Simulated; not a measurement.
# Ge2Mo: what a guessed cell relaxes into

The task: take a trial cell of Ge2Mo to zero force and stress.

Method: DFT PBE, scalar-relativistic, plane waves, PAW.

## Step 1: The structure to begin with

Symmetry: P4/nmm, No. 129, tetragonal system. The conventional cell has a = 5.243 Å, b = 5.243 Å, c = 4.608 Å, α = 90.00°, β = 90.00°, γ = 90.00°. Around Ge (site symmetry 2mm) lie 1 Ge at 1.82 Å. Mo (site symmetry 4mm) has 4 Ge at 2.78 Å as nearest neighbours.

Coordinates:

```xyz
6
Lattice="5.2434 0.0000 0.0000 0.0000 5.2434 0.0000 0.0000 0.0000 4.6081" Properties=species:S:1:pos:R:3 pbc="T T T"
Ge    2.6217    2.6217    3.2142
Ge    0.0000    0.0000    3.2142
Ge    0.0000    0.0000    1.3939
Ge    2.6217    2.6217    1.3939
Mo    2.6217    0.0000    4.1397
Mo    0.0000    2.6217    0.4684
```

A structure generator made this guess: random cell by space group and Wyckoff sites (P4/nmm, No. 129). Its size is a rough estimate.

## Step 2: A first look at the guess

Contents of input.yaml:

```yaml
crystal:
  lattice:
    - [5.2434204, 0.0, 0.0]
    - [0.0, 5.2434204, 0.0]
    - [0.0, 0.0, 4.6081331]
  atoms:
    - { symbol: Ge, position: [0.5, 0.5, 0.69751565] }
    - { symbol: Ge, position: [0.0, 0.0, 0.69751565] }
    - { symbol: Ge, position: [0.0, 0.0, 0.30248435] }
    - { symbol: Ge, position: [0.5, 0.5, 0.30248435] }
    - { symbol: Mo, position: [0.5, 0.0, 0.89835226] }
    - { symbol: Mo, position: [0.0, 0.5, 0.10164774] }
basis:
  ecutwfc: 420
kpoints:
  mp_grid: { grid: [4, 4, 4] }
hamiltonian:
  xc: pbe
scf:
  occupations: { method: gaussian, width: 0.1 }
  lower_state_search: "off"
output:
  forces: true
  stress: true
  eigenvalues: true
```

Command:

```console
$ dft run input.yaml --threads 1 --pin off --max-ram 2560MiB --backend cpu --events-out ev --progress --plain --runs-dir out
```

What it wrote, shortened:

```text
[...]
SCF converged after 7 iterations
Free energy (F): -27080.045405 eV
[...]
E sigma→0 (E₀):  -27080.034564 eV
Entropy (-TS):   -0.021681 eV (-3.613 meV/atom)
Fermi energy:    10.827226 eV
[...]
--- Forces (eV/Å), atoms counted from 1 ---
  atom   1  Ge     0.00000000     0.00000000    17.44836766
  atom   2  Ge     0.00000000     0.00000000    17.44836766
  atom   3  Ge     0.00000000     0.00000000   -17.44836766
  atom   4  Ge     0.00000000     0.00000000   -17.44836766
  atom   5  Mo     0.00000000     0.00000000     1.00711660
  atom   6  Mo     0.00000000     0.00000000    -1.00711660
[...]
--- Stress (GPa, compression-positive) ---
      -24.237844       0.000000       0.000000
        0.000000     -24.237844       0.000000
        0.000000       0.000000      74.577511
  P = ⅓ Tr σ = 8.7006 GPa (87.006 kbar)
--- Band table (eV; the first three rows and the last of 18) ---
[...]
```

It took 6.7 s on 1 thread of AMD EPYC 7R43 (Zen 3), shared host; peak memory 0.43 GiB.

The probe gives pressure 8.7 GPa, largest force 17.45 eV/Å, gap on this mesh none (metal). A guess like this is first relaxed loosely on the coarse mesh.

[end of part 1 of 4]
